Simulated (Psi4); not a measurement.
# InF (SMILES [F][In]): MP2/def2-SVPD (density fitting, core potential, density fitting for correlation, sweep point 2)

What is the energy change on altering one bond length of InF at MP2/def2-SVPD (density fitting, core potential, density fitting for correlation, sweep point 2)? 

The calculation is run with Psi4 1.11.

**1. Starting point**

The species is InF (2 atoms), meant as a singlet with charge 0. As SMILES, `[F][In]`. Geometry: a GFN2-xTB relaxation, a rough one for these elements and not checked as a minimum.

Bond lengths: F1–In2 2.025 Å.

**2. The energy at MP2/def2-SVPD (density fitting, core potential, density fitting for correlation, sweep point 2)**

File calc.py:

```python
import psi4

psi4.set_memory('1600 MB')
psi4.set_num_threads(1)
psi4.set_output_file('fin.out', False)

geom = psi4.geometry("""
F      0.00000000     0.00000000     0.00000000
In     0.00000000     0.00000000     3.82762137
units au
symmetry c1
""")

psi4.set_options(dict(basis='def2-SVPD', puream=True, scf_type='df', num_frozen_docc=5))

e, wfn = psi4.energy('mp2', molecule=geom, return_wfn=True)
print(f'total energy {e:.8f} hartree = {e * 27.211386:.5f} eV')
```

Command:

```console
$ python calc.py
```

fin.out:

```text
[...]
    !!!  WARNING: ECP capability is in beta. Please check occupations closely.  !!!
[...]
  Running in c1 symmetry.
[...]
  Nuclear repulsion =   49.377924755394496
[...]
  Multiplicity = 1
[...]
  Nalpha       = 15
  Nbeta        = 15
[...]
    Number of basis functions: 55
[...]
   @DF-RHF iter   1:  -288.53039927698313   -1.31552e+00   9.09306e-03 ADIIS/DIIS
[...]
   @DF-RHF iter  10:  -288.63396551711662   -1.51203e-11   8.87439e-09 DIIS
[...]
    Orbital Energies [Eh]
    ---------------------
    Doubly Occupied:
       1A    -26.182334     2A     -5.391302     3A     -3.647365
       4A     -3.647365     5A     -3.639970     6A     -1.421518
       7A     -1.034363     8A     -1.034363     9A     -1.027283
      10A     -1.027283    11A     -1.024701    12A     -0.576441
      13A     -0.537262    14A     -0.537262    15A     -0.355505
[...]
  @DF-RHF Final Energy:  -288.63396551711662
   => Energetics <=
    Nuclear Repulsion Energy =             49.3779247553944955
    One-Electron Energy =                -573.8551470868560500
    Two-Electron Energy =                 235.8432568143449544
    Total Energy =                       -288.6339655171166214
[...]
 Multipole Moments:
 ------------------------------------------------------------------------------------
     Multipole            Electronic (a.u.)      Nuclear  (a.u.)        Total (a.u.)
 ------------------------------------------------------------------------------------
 L = 1.  Multiply by 2.5417464519 to convert [e a0] to [Debye]
 Dipole X            :         -0.0000000            0.0000000           -0.0000000
 Dipole Y            :          0.0000000            0.0000000            0.0000000
 Dipole Z            :         19.5661685          -18.1564068            1.4097617
 Magnitude           :                                                    1.4097617
[...]
```

The script printed:

```text
total energy -288.90859026 hartree = -7861.60317 eV
```

Run time: 3.6 s. Hardware: 1 thread of Intel Xeon Platinum 8488C (Sapphire Rapids), shared host; peak memory 0.19 GiB.

**3. The distorted shape**

File job.py:

```python
import psi4

psi4.set_memory(1600000000)
psi4.set_num_threads(1)
psi4.core.set_output_file('fin.out', False)

molecule = psi4.geometry("""
F      0.00000000     0.00000000    -1.91374454
In     0.00000000     0.00000000     3.82762137
units bohr
symmetry c1
""")

psi4.set_options({
    'reference': 'rhf',
    'puream': True,
    'scf_type': 'df',
    'num_frozen_docc': 5,
})

e_tot = psi4.energy("mp2/def2-SVPD")
print(f'total energy {e_tot:.8f} hartree = {e_tot * 27.211386:.5f} eV')
for k, v in sorted(psi4.core.scalar_variables().items()):
    print(f'{k:45s} {v:18.10f}')
```

Command:

```console
$ python job.py
```

fin.out:

```text
[...]
    !!!  WARNING: ECP capability is in beta. Please check occupations closely.  !!!
[...]
  Running in c1 symmetry.
[...]
  Nuclear repulsion =   32.918995751657285
[...]
  Multiplicity = 1
[...]
  Nalpha       = 15
  Nbeta        = 15
[...]
    Number of basis functions: 55
[...]
   @DF-RHF iter   1:  -288.42404303462649   -1.39335e+00   9.83013e-03 DIIS/ADIIS
[...]
   @DF-RHF iter  11:  -288.54903078837680   -3.92220e-12   3.82243e-09 DIIS
[...]
    Orbital Energies [Eh]
    ---------------------
    Doubly Occupied:
       1A    -26.053131     2A     -5.464639     3A     -3.718215
       4A     -3.718215     5A     -3.715174     6A     -1.262288
       7A     -1.103044     8A     -1.103044     9A     -1.099751
      10A     -1.099751    11A     -1.098456    12A     -0.464641
      13A     -0.397207    14A     -0.397207    15A     -0.384251
[...]
  @DF-RHF Final Energy:  -288.54903078837680
   => Energetics <=
    Nuclear Repulsion Energy =             32.9189957516572846
    One-Electron Energy =                -540.7780260042778764
    Two-Electron Energy =                 219.3099994642437593
    Total Energy =                       -288.5490307883768537
[...]
 Multipole Moments:
 ------------------------------------------------------------------------------------
     Multipole            Electronic (a.u.)      Nuclear  (a.u.)        Total (a.u.)
 ------------------------------------------------------------------------------------
 L = 1.  Multiply by 2.5417464519 to convert [e a0] to [Debye]
 Dipole X            :         -0.0000000            0.0000000           -0.0000000
 Dipole Y            :         -0.0000000            0.0000000           -0.0000000
 Dipole Z            :         31.6147748          -27.2342965            4.3804784
 Magnitude           :                                                    4.3804784
[...]
```

On the terminal:

```text
total energy -288.82672955 hartree = -7859.37562 eV
CURRENT CORRELATION ENERGY                         -0.2776987618
CURRENT ENERGY                                   -288.8267295501
CURRENT REFERENCE ENERGY                         -288.5490307884
CUSTOM SCS-MP2 CORRELATION ENERGY                  -0.2694819978
CUSTOM SCS-MP2 TOTAL ENERGY                      -288.8185127861
DD SOLVATION ENERGY                                 0.0000000000
HF KINETIC ENERGY                                 172.4086945626
HF POTENTIAL ENERGY                              -460.9577253510
HF TOTAL ENERGY                                  -288.5490307884
HF VIRIAL RATIO                                     2.6736338705
MP2 CORRELATION ENERGY                             -0.2776987618
MP2 DOUBLES ENERGY                                 -0.2776987618
MP2 OPPOSITE-SPIN CORRELATION ENERGY               -0.2041335506
MP2 SAME-SPIN CORRELATION ENERGY                   -0.0735652112
MP2 SINGLES ENERGY                                 -0.0000000000
MP2 TOTAL ENERGY                                 -288.8267295501
NUCLEAR REPULSION ENERGY                           32.9189957517
ONE-ELECTRON ENERGY                              -540.7780260043
PCM POLARIZATION ENERGY                             0.0000000000
PE ENERGY                                           0.0000000000
SCF ITERATION ENERGY                             -288.5490307884
SCF ITERATIONS                                     11.0000000000
SCF TOTAL ENERGY                                 -288.5490307884
SCS-MP2 CORRELATION ENERGY                         -0.2694819978
SCS-MP2 TOTAL ENERGY                             -288.8185127861
TWO-ELECTRON ENERGY                               219.3099994642
```

Wall time 3.3 s (1 thread of Intel Xeon Platinum 8488C (Sapphire Rapids), shared host); peak memory 0.19 GiB.

**4. What came out**

Level: MP2/def2-SVPD (density fitting, core potential, density fitting for correlation, sweep point 2), 5 core orbitals frozen.

```
                                                          quantity          value
                                         first shape: total energy  -288.90859 Eh
                  first shape: HOMO energy (Hartree–Fock orbitals)       -9.67 eV
                  first shape: LUMO energy (Hartree–Fock orbitals)        0.61 eV
                first shape: HOMO–LUMO gap (Hartree–Fock orbitals)       10.29 eV
          first shape: correlation energy (5 core orbitals frozen)     -274.6 mEh
                                     distorted shape: total energy  -288.82673 Eh
              distorted shape: HOMO energy (Hartree–Fock orbitals)      -10.46 eV
              distorted shape: LUMO energy (Hartree–Fock orbitals)       -0.65 eV
            distorted shape: HOMO–LUMO gap (Hartree–Fock orbitals)        9.81 eV
      distorted shape: correlation energy (5 core orbitals frozen)     -277.7 mEh
energy change with the F1–In2 bond stretched from 2.025 to 3.038 Å       2.228 eV
```

With the F1–In2 bond stretched from 2.025 to 3.038 Å the energy rises by 2.23 eV (51 kcal/mol). The first shape isn't relaxed at this level, so the change isn't measured from a minimum.
